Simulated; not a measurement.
# AgOsO3: a trial structure relaxed, part 2 of 2

Aim: relax a trial structure of AgOsO3 and see where it ends.

DFT PBE, scalar-relativistic, plane waves, PAW. Earlier steps stand in the parts before.

### Step 4. Full relaxation

The end of the coarse run is made exact in the group found at a tolerance of 0.06 Å and reduced to its primitive cell. The moments had died out, so spin is switched off.

File input.yaml:

```yaml
crystal:
  lattice:
    - [5.5614622967, 0.0, 0.0]
    - [-2.7807311484, 4.8163676311, 0.0]
    - [0.0, 0.0, 5.2178180069]
  atoms:
    - { symbol: Ag, position: [0.3333333333, 0.6666666667, 0.75] }
    - { symbol: Ag, position: [0.6666666667, 0.3333333333, 0.25] }
    - { symbol: Os, position: [0.0, 0.0, 0.0] }
    - { symbol: Os, position: [0.0, 0.0, 0.5] }
    - { symbol: O, position: [0.8455489421, 0.6910978842, 0.75] }
    - { symbol: O, position: [0.3089021158, 0.1544510579, 0.75] }
    - { symbol: O, position: [0.8455489421, 0.1544510579, 0.75] }
    - { symbol: O, position: [0.1544510579, 0.3089021158, 0.25] }
    - { symbol: O, position: [0.6910978842, 0.8455489421, 0.25] }
    - { symbol: O, position: [0.1544510579, 0.8455489421, 0.25] }
basis:
  ecutwfc: 420
kpoints:
  mp_grid: { grid: [12, 12, 8] }
hamiltonian:
  xc: pbe
scf:
  occupations: { method: gaussian, width: 0.1 }
output:
  forces: true
  stress: true
  eigenvalues: true
  write_density: true
  write_potential: true
  elf: true
  volumetric_format: npy
relax:
  adjacent_minimum: "off"
  f_tol: 0.01
  max_steps: 80
  cell: { stress_tol: 0.05 }
```

Started as:

```sh
dft run input.yaml --threads 1 --pin off --max-ram 2560MiB --backend cpu --events-out ev --progress --plain --runs-dir out
```

Log, cut to the lines that bear on the results:

```text
Warning: RAYON_NUM_THREADS=1 ignored (pool sized by the plan → 1); use --threads N
[...]
Pseudopotentials: kind: paw
Pseudopotential: Ag, paw, valence charge 19, recommended cutoff 420 eV (normal), Ag.paw
Pseudopotential: Os, paw, valence charge 16, recommended cutoff 420 eV (normal), Os.paw
Pseudopotential: O, paw, valence charge 6, recommended cutoff 420 eV (normal), O.paw
Functional definition: PBE
[...]
Crystal: 10 atoms, lattice volume = 139.765 Å³
Basis set: ecut = 420 eV, 2765 PW (Γ), exchange–correlation on 80×80×72 points (8 copies of the dense FFT grid, shifted against one another)
Bands: 64, of which v1, the nominal top of the filled ones, is band 53 counted from 1 (52 counted from 0)
Symmetry: 24 space group operations
Space group: P63/mmc (ITA 194), of the structure as read, at distance tolerance 5.2e-5 Å
k-points: 95 of 1152
[...]
  cell:  # Å, volume = 140.3113 Å³
    - [5.576212485021237, 2.8944215580819213e-11, 2.5799243891755887e-34]
    - [-2.7881062425356853, 4.829141668913873, 1.995578459748608e-35]
    - [2.420510149329981e-34, 1.6136734328866538e-34, 5.210548369359795]
  atoms:
    - { symbol: Ag, position: [0.33333333333333337, 0.6666666666666667, 0.75] }
    - { symbol: Ag, position: [0.6666666666666669, 0.3333333333333333, 0.25] }
    - { symbol: Os, position: [1.0851342190331898e-20, -5.627696303151786e-20, -1.3072517817508052e-36] }
    - { symbol: Os, position: [1.0851342190331964e-20, -5.627696303151784e-20, 0.5] }
    - { symbol: O, position: [0.8458712634790972, 0.6917425269581944, 0.75] }
    - { symbol: O, position: [0.3082574730418055, 0.15412873652090273, 0.75] }
    - { symbol: O, position: [0.8458712634790974, 0.15412873652090275, 0.75] }
    - { symbol: O, position: [0.15412873652090275, 0.30825747304180545, 0.25] }
    - { symbol: O, position: [0.6917425269581945, 0.8458712634790972, 0.25] }
    - { symbol: O, position: [0.15412873652090275, 0.8458712634790974, 0.25] }
```

It took 6.5 min on 1 thread of Intel Xeon at 2.50GHz (Skylake/Cascade Lake), shared host; peak memory 0.86 GiB.

The steps of the relaxation:

```csv
step,E - E(step 1) (eV/cell),largest force component (eV/Å),pressure (GPa),volume (Å³)
1,0.0000,0.0095,0.01,139.76
2,0.0022,0.0036,-0.08,140.58
3,0.0012,0.0019,0.01,140.31
4,-0.0007,0.0019,0.03,140.31
```

Step 1 is the start. Step 4 repeats the geometry before it on a plane-wave basis chosen anew for that cell, so its energy need not be comparable with the rows above. The walk judges its steps with a correction for the finite basis (Pulay term) that this column leaves out, so accepted steps can climb here and lower ones be refused.

|  | before | after | change |
| --- | --- | --- | --- |
| a (Å) | 5.561 | 5.576 | +0.3 % |
| b (Å) | 5.561 | 5.576 | +0.3 % |
| c (Å) | 5.218 | 5.211 | -0.1 % |
| volume (Å³/atom) | 13.98 | 14.03 | +0.4 % |
| shortest distance (Å) | 1.979 | 1.978 | 0.0 % |
| space group (0.01 Å) | P6_3/mmc | P6_3/mmc | same |

Forces and stress were held to the start's 24 operations: a distortion of lower symmetry was not tested.

Density in a lattice plane of the grid's cell (edges 5.58 and 5.58 Å, at 0.250 of the third edge), which holds Ag and O.

Ten even steps from ' ' (0.03 e/Å³) to '@' (18.94 e/Å³):
```
        ......                    ......        
    ..::::::..                ..::--::..        
    ::----::..                ::----::..        
  ..::--::..                ..::--::..          
    ......                  ......              
                                                
                                                
                                                
                                                
                                                
                              ..::----::        
        ......              ..==**##++::..      
    ..::----..            ..==##@@@@++::        
    ::----::..            ::++%%@@**--..        
  ..::::::..              ::==++==::            
    ....                  ..::::..              
                                                
                                                
                                                
                                                
```
Columns run along the first of these edges and rows up along the second, over one cell in 24 and 20 even steps from the bottom left corner. Atoms in the plane (fractional): Ag at (0.67, 0.33), O at (0.15, 0.31), O at (0.69, 0.85), O at (0.15, 0.85).

ELF in the same plane.

Ten even steps from ' ' (0.01) to '@' (0.87):
```
::--++##%%%%@@@@%%==..    ::++%%@@%%%%%%##++--::
--**%%##**##@@@@%%==    ..**@@@@%%****%%##==::::
++%%##====##@@@@**::    ++@@@@%%++--**%%**--..::
##%%##**%%@@@@%%--    ::##@@@@%%**##%%##==....--
%%@@@@@@@@@@%%==      ==%%@@@@@@@@@@%%++..  ..++
##@@@@@@%%**--      ..==##@@@@@@%%##==..    ..++
++####**--..          ::++####**==::        ..::
..::::..                ..::::..                
        ..::----::              ....::::....    
      --**%%%%%%**--        ..::--======--::..  
  ::++%%@@@@@@@@%%==..    ..--==******++==::..  
..**@@@@@@@@@@@@%%==..  ..--++**##%%##**==::..  
++%%@@%%####@@@@##::  ..--++**%%@@%%##**==..  ..
##@@%%++==##@@%%==..  ::==**##%%%%##**==::    --
%%%%##**##%%%%++..  ..::==**######**==::..  ..++
##%%%%%%%%**==..    ..::==++**++++==::..    ..==
++******==::..        ..----==--::..        ..--
------::........        ........      ....  ....
::::::..::--====--..            ..--====--::..::
--::::==**##%%%%**--..      ..--**%%%%##**==::::
```
Columns run along the first of these edges and rows up along the second, over one cell in 24 and 20 even steps from the bottom left corner. Atoms in the plane (fractional): Ag at (0.67, 0.33), O at (0.15, 0.31), O at (0.69, 0.85), O at (0.15, 0.85).

Both are smooth fields of the valence electrons: close to the nuclei they are not physical.

Maxima of ELF outside the ion cores: 0.88 beside O, off the lines to its neighbours, 0.6 Å from O; 0.86 in the shell around O, 0.6 Å from O.

### Step 5. Summary of results

What follows sums up all 2 parts. Changes of volume or cell count from the first structure of part 1.

```
                                                              quantity                                                                       value
                                symmetry at the end (tolerance 0.05 Å)                                              space group P6_3/mmc (No. 194)
                                                     conventional cell  a = 5.576 Å, b = 5.576 Å, c = 5.211 Å, α = 90.00°, β = 90.00°, γ = 120.00°
                                                                volume                                                               14.03 Å³/atom
energy over the elements (uncorrected; H, N, O, F and Cl as molecules)                                                               -0.43 eV/atom
                                                       gap on the mesh                                                                none (metal)
```

**Reading.** The space group P6_3/mmc (No. 194) is kept, and the volume per atom grows by 18.3 % from the first guess. A negative formation energy is needed for stability but isn't enough; other structures and compounds were not set against it here. No finished test with a distortion of lower symmetry is shown, so the end may be a saddle point. The runs treat Os without spin-orbit coupling. Some metallic runs here have no spin polarisation while others do; where cell and settings agree, the difference is what magnetism gains. Other magnetic orders were not searched.
